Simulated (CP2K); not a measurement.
# C3H2F4 (SMILES F/C=C/C(F)(F)F) at BLYP-D3(BJ)/DZVP-MOLOPT-SR-GTH (core potential)

Aim: the energy change on altering one bond length of C3H2F4 at BLYP-D3(BJ)/DZVP-MOLOPT-SR-GTH (core potential), from 2 runs. 

The results are computed with CP2K 2026.2.

3 further runs of the same task are left out: 2 that didn't finish, 1 set aside as unsound or not needed.

**1. The structure to begin with**

C3H2F4 has 9 atoms, charge 0, and is taken as a singlet. As SMILES, `F/C=C/C(F)(F)F`. The shape is that of a PBE0-D4/def2-TZVP optimisation.

Bond lengths: F1–C2 1.325 Å, C2–C3 1.319 Å, C3–C4 1.485 Å, C4–F5 1.341 Å, C4–F6 1.341 Å, C4–F7 1.339 Å, C2–H8 1.083 Å, C3–H9 1.082 Å. Some angles: F1–C2–C3 121.5°, C2–C3–C4 121.6°, C3–C4–F5 111.3°, C3–C4–F6 111.3°, C3–C4–F7 112.7°, F5–C4–F6 106.6°, F5–C4–F7 107.3°, F6–C4–F7 107.3°, F1–C2–H8 113.1°, C3–C2–H8 125.3°.

**2. A single-point energy at BLYP-D3(BJ)/DZVP-MOLOPT-SR-GTH (core potential)**

The input, job.inp:

```
&GLOBAL
  PROJECT job
  RUN_TYPE ENERGY
  PRINT_LEVEL MEDIUM
&END

&FORCE_EVAL
  METHOD Quickstep
  &DFT
    BASIS_SET_FILE_NAME BASIS_MOLOPT
    POTENTIAL_FILE_NAME GTH_POTENTIALS
    CHARGE 0
    MULTIPLICITY 1
    ! Quickstep
    &QS
      METHOD GPW
      EPS_DEFAULT 1.0E-10
    &END
    &MGRID
      CUTOFF 400
      REL_CUTOFF 50
      NGRIDS 4
    &END
    &POISSON
      PERIODIC NONE
      POISSON_SOLVER MULTIPOLE
    &END
    &SCF
      SCF_GUESS ATOMIC
      EPS_SCF 1.0E-06
      MAX_SCF 40
      &OT ON
        MINIMIZER DIIS
        PRECONDITIONER FULL_ALL
      &END
      &OUTER_SCF
        EPS_SCF 1.0E-06
        MAX_SCF 10
      &END
    &END
    ! functional
    &XC
      &XC_FUNCTIONAL BLYP
      &END
      &VDW_POTENTIAL
        POTENTIAL_TYPE PAIR_POTENTIAL
        &PAIR_POTENTIAL
          TYPE DFTD3(BJ)
          PARAMETER_FILE_NAME dftd3.dat
          REFERENCE_FUNCTIONAL BLYP
          R_CUTOFF 15
        &END
      &END
    &END
    &PRINT
      &MOMENTS
        PERIODIC F
        REFERENCE COM
        MAX_MOMENT 1
      &END
      &MO_CUBES
        NLUMO 3
        NHOMO -1
        WRITE_CUBE F
      &END
      &HIRSHFELD OFF
      &END
    &END
  &END
  ! atoms, cell and kinds
  &SUBSYS
    ! box in angstrom
    &CELL
      ABC [angstrom] 9.7 11.2 10
      PERIODIC NONE
    &END
    &COORD
      F      0.590290    -2.058840     1.419150
      C      0.552520    -1.156780     0.448730
      C     -0.245360    -0.108770     0.511630
      C     -0.289000     0.902920    -0.574830
      F     -1.519290     1.000270    -1.099280
      F      0.030820     2.122030    -0.117010
      F      0.551000     0.620850    -1.578300
      H      1.230340    -1.380110    -0.366320
      H     -0.901340     0.058430     1.356220
    &END
    &TOPOLOGY
      &CENTER_COORDINATES
      &END
    &END
    &KIND F
      BASIS_SET DZVP-MOLOPT-SR-GTH-q7
      POTENTIAL GTH-BLYP-q7
    &END
    &KIND C
      BASIS_SET DZVP-MOLOPT-SR-GTH-q4
      POTENTIAL GTH-BLYP-q4
    &END
    &KIND H
      BASIS_SET DZVP-MOLOPT-SR-GTH-q1
      POTENTIAL GTH-BLYP-q1
    &END
  &END
&END
```

On the command line:

```bash
OMP_NUM_THREADS=1 cp2k.psmp -i job.inp -o job.out
```

The log of the run:

```text
CP2K| version string:                                       CP2K version 2026.2
[...]
 GLOBAL| Method name                                                        CP2K
[...]
 GLOBAL| Run type                                                         ENERGY
[...]
 DFT| Spin restricted Kohn-Sham (RKS) calculation                            RKS
 DFT| Multiplicity                                                             1
[...]
 DFT| Charge                                                                   0
[...]
 FUNCTIONAL| BECKE88:
 FUNCTIONAL| LYP:
[...]
 QS| Method:                                                                 GPW
[...]
 QS| Density cutoff [a.u.]:                                                200.0
[...]
 QS| Relative density cutoff [a.u.]:                                        25.0
[...]
                             - Atoms:                                          9
[...]
                             - Spherical basis functions:                    101
[...]
 Number of electrons:                                                         42
[...]
     1 OT DIIS     0.15E+00    3.6     0.17210995      -111.1388420083 -1.11E+02
[...]
    27 OT DIIS     0.15E+00    4.4     0.00000078      -115.1321309517 -6.67E-10
  *** SCF run converged in    27 steps ***
[...]
  Overlap energy of the core charge distribution:               0.00000197520177
  Self energy of the core charge distribution:               -301.43425454677100
  Core Hamiltonian energy:                                     86.40904892856541
  Hartree energy:                                             124.40929717943175
  Exchange-correlation energy:                                -24.50449458433184
  Dispersion energy:                                           -0.01172990376884
  Total energy:                                              -115.13213095167274
[...]
                     Mulliken Population Analysis
 #  Atom  Element  Kind  Atomic population                           Net charge
       1     F        1          7.151943                             -0.151943
       2     C        2          3.829751                              0.170249
       3     C        2          4.039484                             -0.039484
       4     C        2          3.697653                              0.302347
       5     F        1          7.134505                             -0.134505
       6     F        1          7.133840                             -0.133840
       7     F        1          7.139302                             -0.139302
       8     H        3          0.936937                              0.063063
       9     H        3          0.936585                              0.063415
 # Total charge                             42.000000                 -0.000000
[...]
  Dipole moment [Debye]
    X=  0.3312522E+00 Y= -0.9449804E+00 Z=  0.5796492E+00  Total=      1.1570260
[...]
 HOMO - LUMO gap [eV] :    5.589109
 ENERGY| Total FORCE_EVAL ( QS ) energy [hartree]           -115.132130951672735
[...]
```

Wall time 4.9 min (1 thread of Intel Xeon at 2.70GHz, shared host); peak memory 0.9 GiB.

**3. The distorted shape at the same level**

The input, gas.inp:

```
&GLOBAL
  PROJECT gas
  RUN_TYPE ENERGY
  PRINT_LEVEL MEDIUM
&END
&FORCE_EVAL
  METHOD QS
  &DFT
    BASIS_SET_FILE_NAME BASIS_MOLOPT
    POTENTIAL_FILE_NAME GTH_POTENTIALS
    &QS
      METHOD GPW
      EPS_DEFAULT 1.0E-10
    &END
    # real-space grids
    &MGRID
      CUTOFF 400
      REL_CUTOFF 50
      NGRIDS 4
    &END
    &POISSON
      PERIODIC NONE
      POISSON_SOLVER MULTIPOLE
    &END
    &SCF
      SCF_GUESS ATOMIC
      EPS_SCF 1.0E-06
      MAX_SCF 40
      &OT
        MINIMIZER DIIS
        PRECONDITIONER FULL_ALL
      &END
      &OUTER_SCF
        EPS_SCF 1.0E-06
        MAX_SCF 10
      &END
    &END
    &XC
      &XC_FUNCTIONAL BLYP
      &END
      &VDW_POTENTIAL
        POTENTIAL_TYPE PAIR_POTENTIAL
        &PAIR_POTENTIAL
          TYPE DFTD3(BJ)
          PARAMETER_FILE_NAME dftd3.dat
          REFERENCE_FUNCTIONAL BLYP
          R_CUTOFF 15
        &END
      &END
    &END
    # extra output
    &PRINT
      &MOMENTS
        PERIODIC F
        REFERENCE COM
        MAX_MOMENT 1
      &END
      &MO_CUBES
        NLUMO 3
        NHOMO -1
        WRITE_CUBE F
      &END
      &HIRSHFELD OFF
      &END
    &END
  &END
  # structure
  &SUBSYS
    &CELL
      ABC 10.1 11.2 10
      PERIODIC NONE
    &END
    &COORD
      UNIT bohr
      F      0.4750488    -3.6796312     3.4519041
      C      0.4036738    -1.9749849     1.6180761
      C     -1.1041008     0.0054670     1.7369399
      C     -1.1865685     1.9172840    -0.3161720
      F     -3.5114796     2.1012488    -1.3072388
      F     -0.5821963     4.2210680     0.5489824
      F      0.4008015     1.3842490    -2.2124554
      H      2.3250056    -2.6080299    -0.6922445
      H     -2.3437234     0.3214292     3.3329837
    &END
    &TOPOLOGY
      &CENTER_COORDINATES
      &END
    &END
    &KIND F
      BASIS_SET DZVP-MOLOPT-SR-GTH-q7
      POTENTIAL GTH-BLYP-q7
    &END
    &KIND C
      BASIS_SET DZVP-MOLOPT-SR-GTH-q4
      POTENTIAL GTH-BLYP-q4
    &END
    &KIND H
      BASIS_SET DZVP-MOLOPT-SR-GTH-q1
      POTENTIAL GTH-BLYP-q1
    &END
  &END
&END
```

On the command line:

```bash
OMP_NUM_THREADS=1 cp2k.psmp -i gas.inp -o gas.out
```

The log of the run, cut to the lines that bear on the results:

```text
CP2K| version string:                                       CP2K version 2026.2
[...]
 GLOBAL| Method name                                                        CP2K
[...]
 GLOBAL| Run type                                                         ENERGY
[...]
 DFT| Spin restricted Kohn-Sham (RKS) calculation                            RKS
 DFT| Multiplicity                                                             1
[...]
 DFT| Charge                                                                   0
[...]
 FUNCTIONAL| BECKE88:
 FUNCTIONAL| LYP:
[...]
 QS| Method:                                                                 GPW
[...]
 QS| Density cutoff [a.u.]:                                                200.0
[...]
 QS| Relative density cutoff [a.u.]:                                        25.0
[...]
                             - Atoms:                                          9
[...]
                             - Spherical basis functions:                    101
[...]
 Number of electrons:                                                         42
[...]
     1 OT DIIS     0.15E+00    2.7     0.18844421      -111.0086167100 -1.11E+02
[...]
    10 OT DIIS     0.15E+00    2.4     0.00000085      -115.0536529165 -8.45E-10
  *** SCF run converged in    10 steps ***
[...]
  Overlap energy of the core charge distribution:               0.00000160999146
  Self energy of the core charge distribution:               -301.43425454677100
  Core Hamiltonian energy:                                     86.13656151948541
  Hartree energy:                                             124.64956129439668
  Exchange-correlation energy:                                -24.39306433301637
  Dispersion energy:                                           -0.01245846053849
  Total energy:                                              -115.05365291645234
[...]
                     Mulliken Population Analysis
 #  Atom  Element  Kind  Atomic population                           Net charge
       1     F        1          7.149350                             -0.149350
       2     C        2          3.934247                              0.065753
       3     C        2          4.061819                             -0.061819
[...]
  Dipole moment [Debye]
    X=  0.4688917E+00 Y= -0.1083612E+01 Z=  0.5199209E+00  Total=      1.2901135
[...]
 HOMO - LUMO gap [eV] :    5.711294
 ENERGY| Total FORCE_EVAL ( QS ) energy [hartree]           -115.053652916452336
[...]
```

Wall time 2.4 min (1 thread of Intel Xeon at 2.70GHz, shared host); peak memory 0.93 GiB.

**4. Summary of results**

Level: BLYP-D3(BJ)/DZVP-MOLOPT-SR-GTH (core potential).

| quantity | value |
| --- | --- |
| first shape: total energy | -115.13213 Eh |
| first shape: dipole moment | 1.16 D |
| first shape: HOMO energy | -7.06 eV |
| first shape: LUMO energy | -1.47 eV |
| first shape: HOMO–LUMO gap | 5.59 eV |
| first shape: dispersion energy | -30.80 kJ/mol |
| distorted shape: total energy | -115.05365 Eh |
| distorted shape: dipole moment | 1.29 D |
| distorted shape: HOMO energy | -6.99 eV |
| distorted shape: LUMO energy | -1.28 eV |
| distorted shape: HOMO–LUMO gap | 5.71 eV |
| distorted shape: dispersion energy | -32.71 kJ/mol |
| energy change with the C2–H8 bond stretched from 1.083 to 1.625 Å | 2.135 eV |

With the C2–H8 bond stretched from 1.083 to 1.625 Å the energy rises by 2.14 eV (49 kcal/mol). The first shape isn't relaxed at this level, so the change isn't measured from a minimum.
